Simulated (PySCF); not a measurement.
# CuBr₃: ligand-field states, part 2 of 2

PySCF 2.14.0. Atoms count from 0. Earlier steps stand in the parts before.

## (5) Ligand-field states: state-averaged CASSCF (pyramidal angle at 105°)

The job: settings as JSON, then the geometry in Å.

```
{"job": {"kind": "lf", "basis": {"metal": "x2c-TZVPall", "ligand": "x2c-SVPall"}, "nevpt": true, "reuse": true}, "charge": 0, "metal": "Cu", "open_shell": "d8"}
Cu     0.000000     0.000000     0.000000
Br     2.144355     0.000000    -0.574578
Br    -1.072178     1.857066    -0.574578
Br    -1.072178    -1.857066    -0.574578
```

With the program's defaults for keys left out, this is: state-averaged CASSCF of the metal d shell, SC-NEVPT2 on the averaged canonical orbitals, state-interaction spin-orbit coupling.

The program printed:

```text
basis functions 144, electrons 134, active (8e, 5o)
start from the orbitals of the previous structure
stage 1: DIIS on the effective Fock matrix, level shift 0.30
cycle   1  E = -9464.1740456356  dE = -9.464e+03  max|g| = 1.210e+00
cycle   2  E = -9464.9419420818  dE = -7.679e-01  max|g| = 3.436e-01
cycle   3  E = -9465.0183191352  dE = -7.638e-02  max|g| = 1.214e-01
cycle   4  E = -9465.0065275168  dE =  1.179e-02  max|g| = 1.671e-01
cycle   5  E = -9464.9827594331  dE =  2.377e-02  max|g| = 1.624e-01
cycle   6  E = -9464.9510260915  dE =  3.173e-02  max|g| = 2.312e-01
cycle   7  E = -9464.8845750522  dE =  6.645e-02  max|g| = 4.021e-01
cycle   8  E = -9464.8510258954  dE =  3.355e-02  max|g| = 4.833e-01
cycle   9  E = -9464.8796330014  dE = -2.861e-02  max|g| = 4.416e-01
cycle  10  E = -9464.9233217269  dE = -4.369e-02  max|g| = 3.504e-01
cycle  11  E = -9464.9161280809  dE =  7.194e-03  max|g| = 3.817e-01
cycle  12  E = -9464.9116878586  dE =  4.440e-03  max|g| = 4.010e-01
cycle  13  E = -9464.8901567050  dE =  2.153e-02  max|g| = 4.584e-01
cycle  14  E = -9464.9207077616  dE = -3.055e-02  max|g| = 3.894e-01
cycle  15  E = -9464.9282237451  dE = -7.516e-03  max|g| = 3.723e-01
stage 2: quasi-Newton rotations from the point of smallest gradient
cycle  17  E = -9465.0398974782  dE = -2.158e-02  max|g| = 7.717e-02
cycle  19  E = -9465.0453130889  dE = -5.416e-03  max|g| = 2.125e-02
cycle  20  E = -9465.0483844807  dE = -3.071e-03  max|g| = 1.369e-02
cycle  21  E = -9465.0494129315  dE = -1.028e-03  max|g| = 6.483e-03
cycle  22  E = -9465.0496559315  dE = -2.430e-04  max|g| = 3.507e-03
cycle  23  E = -9465.0497245182  dE = -6.859e-05  max|g| = 1.944e-03
cycle  24  E = -9465.0497451961  dE = -2.068e-05  max|g| = 8.346e-04
cycle  25  E = -9465.0497506393  dE = -5.443e-06  max|g| = 6.754e-04
cycle  26  E = -9465.0497521270  dE = -1.488e-06  max|g| = 2.570e-04
cycle  27  E = -9465.0497526574  dE = -5.304e-07  max|g| = 1.338e-04
cycle  28  E = -9465.0497530306  dE = -3.732e-07  max|g| = 1.696e-04
cycle  29  E = -9465.0497533653  dE = -3.346e-07  max|g| = 1.468e-04
cycle  30  E = -9465.0497536197  dE = -2.544e-07  max|g| = 1.115e-04
cycle  31  E = -9465.0497537447  dE = -1.251e-07  max|g| = 4.257e-05
cycle  32  E = -9465.0497537845  dE = -3.971e-08  max|g| = 3.814e-05
cycle  33  E = -9465.0497537947  dE = -1.027e-08  max|g| = 1.930e-05
cycle  34  E = -9465.0497537967  dE = -2.008e-09  max|g| = 3.561e-05
cycle  35  E = -9465.0497537971  dE = -3.602e-10  max|g| = 3.108e-05
cycle  36  E = -9465.0497537978  dE = -7.094e-10  max|g| = 2.013e-06
converged average energy = -9465.0497537978

 mult deg   label        CASSCF/cm-1   NEVPT2/cm-1
   3   1   3A2                 0.0           0.0
   1   2   1E               7752.5        6424.5
   3   1   3A1              5149.5        9926.1
   1   1   1A1              9543.5       10696.3
   3   1   3A2              7848.5       15193.9
   3   2   3E               6983.5       17431.3
   1   1   1A1             18100.5       18468.6
   1   2   1E              14358.6       19396.2
   1   1   1A2             16351.3       19768.0
   3   2   3E               3895.9       20499.6
   3   1   3A2             13886.3       21162.9
   1   2   1E              15631.3       29148.1
   1   2   1E              25611.4       31166.3
   3   2   3E              24057.7       37444.2
   1   1   1A1             33912.5       39935.1
   1   2   1E              31665.8       44157.5
   1   1   1A1             52912.0       52726.7

spin-orbit levels / cm-1
      0.00  x1  3A2 1.00
      3.84  x2  3A2 1.00
   6411.15  x2  1E 0.99
   9925.11  x1  3A1 1.00
   9934.06  x2  3A1 0.99
  10688.13  x1  1A1 1.00
  15058.90  x1  3A2 0.93 3E 0.07
  15138.25  x2  3A2 0.97
  17279.73  x1  3E 0.99
  17340.67  x1  3E 0.86 3A2 0.07 1A1 0.05
  17411.49  x2  3E 0.93 3E 0.03
  17454.57  x2  3E 0.94
  18508.46  x1  1A1 0.92 3E 0.06
  19347.99  x2  1E 0.88 3E 0.06 3E 0.03
  19614.76  x1  1A2 0.82 3E 0.17
  20477.52  x1  3E 0.81 3A2 0.17
  20562.69  x2  3E 0.86 3A2 0.10
  20650.21  x2  3E 0.91 1E 0.05
  20762.32  x1  3E 0.83 1A2 0.17
  21334.25  x2  3A2 0.86 3E 0.10 1E 0.03
  21372.90  x1  3A2 0.82 3E 0.16
  29162.94  x2  1E 0.99
  31177.91  x2  1E 0.99
  37406.07  x2  3E 0.99
  37492.97  x2  3E 1.00
  37521.52  x1  3E 0.99
  37608.32  x1  3E 1.00
  39989.18  x1  1A1 0.99
  44200.31  x2  1E 1.00
  52843.29  x1  1A1 0.99
```

Wall time 16 s (1 thread of Arm Neoverse V1, shared host); peak memory 0.37 GiB.

Warnings kept with the result: strongly covalent, metal-shell active space is small for this complex.

From this job:

```tsv
quantity	value
spin-orbit constant ζ	376 cm⁻¹
```

Powder susceptibility:

```tsv
T (K)	χT (cm³ K/mol)	μ(eff)
2	0.680	2.33
20	1.037	2.88
100	1.045	2.89
300	1.052	2.90
```

## (6) Ligand-field states: state-averaged CASSCF (pyramidal angle at 110°)

The job: settings as JSON, then the geometry in Å.

```
{"job": {"kind": "lf", "basis": {"metal": "x2c-TZVPall", "ligand": "x2c-SVPall"}, "nevpt": true, "reuse": true}, "charge": 0, "metal": "Cu", "open_shell": "d8"}
Cu     0.000000     0.000000     0.000000
Br     2.086118     0.000000    -0.759285
Br    -1.043059     1.806631    -0.759285
Br    -1.043059    -1.806631    -0.759285
```

Method: state-averaged CASSCF of the metal d shell, SC-NEVPT2 on the averaged canonical orbitals, state-interaction spin-orbit coupling.

The program printed:

```text
basis functions 144, electrons 134, active (8e, 5o)
start from the orbitals of the previous structure
stage 1: DIIS on the effective Fock matrix, level shift 0.30
cycle   1  E = -9464.0779104382  dE = -9.464e+03  max|g| = 1.171e+00
cycle   2  E = -9464.8354478791  dE = -7.575e-01  max|g| = 3.486e-01
cycle   3  E = -9464.8490619451  dE = -1.361e-02  max|g| = 3.591e-01
cycle   4  E = -9464.8607919150  dE = -1.173e-02  max|g| = 2.385e-01
cycle   5  E = -9464.8642432817  dE = -3.451e-03  max|g| = 9.671e-02
cycle   6  E = -9464.8175748767  dE =  4.667e-02  max|g| = 1.777e-01
cycle   7  E = -9464.7725617723  dE =  4.501e-02  max|g| = 4.061e-01
cycle   8  E = -9464.8279781801  dE = -5.542e-02  max|g| = 3.518e-01
cycle   9  E = -9464.8143560693  dE =  1.362e-02  max|g| = 3.942e-01
cycle  10  E = -9464.9184958913  dE = -1.041e-01  max|g| = 2.492e-01
...
cycle  35  E = -9465.0389140360  dE = -3.686e-05  max|g| = 1.637e-03
cycle  36  E = -9465.0389276257  dE = -1.359e-05  max|g| = 8.725e-04
cycle  37  E = -9465.0389310751  dE = -3.449e-06  max|g| = 2.493e-04
cycle  38  E = -9465.0389320841  dE = -1.009e-06  max|g| = 1.933e-04
cycle  39  E = -9465.0389325269  dE = -4.428e-07  max|g| = 2.011e-04
cycle  40  E = -9465.0389327283  dE = -2.014e-07  max|g| = 9.991e-05
cycle  41  E = -9465.0389327812  dE = -5.289e-08  max|g| = 3.173e-05
cycle  42  E = -9465.0389327910  dE = -9.781e-09  max|g| = 2.499e-05
cycle  43  E = -9465.0389327919  dE = -9.386e-10  max|g| = 5.996e-05
cycle  44  E = -9465.0389327937  dE = -1.799e-09  max|g| = 1.255e-05
cycle  45  E = -9465.0389327940  dE = -2.692e-10  max|g| = 3.017e-06
converged average energy = -9465.0389327940

 mult deg   label        CASSCF/cm-1   NEVPT2/cm-1
   3   1   3A2                 0.0           0.0
   1   2   1E               7076.1        6124.6
   3   1   3A1              7955.1        8671.5
   1   1   1A1              9959.8        9912.8
   3   1   3A2             10884.3       13317.9
   3   2   3E               6323.4       14820.1
   1   1   1A1             19080.9       15061.6
   1   1   1A2             16084.7       15655.1
   3   1   3A2             15212.4       17259.1
   3   2   3E              10410.5       17427.7
   1   2   1E              14809.5       18775.2
   1   2   1E              17241.3       20037.4
   1   2   1E              25732.5       24577.7
   1   1   1A1             32851.2       27371.9
   3   2   3E              23393.6       28905.2
   1   2   1E              32458.2       33893.5
   1   1   1A1             50733.6       39631.4

spin-orbit levels / cm-1
      0.00  x1  3A2 1.00
     29.76  x2  3A2 1.00
   6131.83  x2  1E 0.99
   8638.88  x2  3A1 0.98
   8686.39  x1  3A1 1.00
   9934.69  x1  1A1 0.99
  13276.56  x1  3A2 0.97
  13346.62  x2  3A2 0.97
  14639.76  x2  3E 0.96
  14811.22  x2  3E 0.96
  14853.77  x1  3E 0.88 1A2 0.12
  14887.85  x1  3E 0.61 1A1 0.37
  15097.19  x1  1A1 0.58 3E 0.34 3A2 0.05
  15774.32  x1  1A2 0.86 3E 0.11
  17134.44  x2  3A2 0.68 3E 0.28
  17135.75  x1  3A2 0.52 3E 0.39 1A1 0.05
  17424.56  x1  3E 0.97
  17534.96  x2  3E 0.92 1E 0.05
  17678.05  x2  3E 0.67 3A2 0.30
  17700.75  x1  3E 0.57 3A2 0.43
  18918.80  x2  1E 0.92 3E 0.07
  20131.82  x2  1E 0.98
  24621.42  x2  1E 0.99
  27421.46  x1  1A1 0.99
  28893.26  x1  3E 0.98
  28940.69  x1  3E 1.00
  28967.11  x2  3E 1.00
  29020.01  x2  3E 0.99
  33958.84  x2  1E 1.00
  39760.52  x1  1A1 0.99
```

Wall time 19 s (1 thread of Arm Neoverse V1, shared host); peak memory 0.37 GiB.

Warnings kept with the result: an active orbital is not mainly the metal shell.

An active orbital is only 48 % metal, under the run's own bar for a metal shell, so levels, ζ, ground spin and magnetism of this run may not be those of the metal's shell and are not read here.

## (7) The runs side by side

From the NEVPT2 states (cm⁻¹; the spread is that of the fitted one-electron ligand-field levels):

```tsv
step	setting	ground state	next state	orbital spread	Racah B	ζ	μ(eff), 300 K
2	as given	3A2'	1E' at 4232	24111	1018	481	2.98
3	pyramidal angle at 95	3A2	1E at 4363	23199	1025	471	2.97
4	pyramidal angle at 100	3A2	1E at 5657	21125	954	439	2.93
5	pyramidal angle at 105	3A2	1E at 6424	18125	821	376	2.90
```

## (8) Summary of results

This closing draws on all 2 parts.

| quantity | value |
| --- | --- |
| spin-orbit constant ζ (step 2, state-averaged CASSCF) | 481 cm⁻¹ |
| ground multiplicity, μ(eff) at 300 K (step 2, 3 donors at 2.22 Å) | 3, 2.98 μB |
| ground multiplicity, μ(eff) at 300 K (step 3, 3 donors at 2.22 Å) | 3, 2.97 μB |
| ground multiplicity, μ(eff) at 300 K (step 4, 3 donors at 2.22 Å) | 3, 2.93 μB |
| ground multiplicity, μ(eff) at 300 K (step 5, 3 donors at 2.22 Å) | 3, 2.90 μB |

In step 2 ζ is 54 % of the free ion's 897 cm⁻¹: an effective value, diluted by mixing with the ligands. In step 2, χT goes from 0.08 at 2 K to 1.11 cm³ K/mol at 300 K, as higher levels fill or mix in. Step 6 is set aside: its active space failed the test for the metal's shell. The spread of the ligand-field levels runs from 18125 cm⁻¹ (pyramidal angle at 105) to 24111 cm⁻¹ (as given); μ(eff) at 300 K: 2.90 to 2.98 μB. The bonding is strongly covalent, and an active space of the metal's shell alone is small for it, so these values are rough.
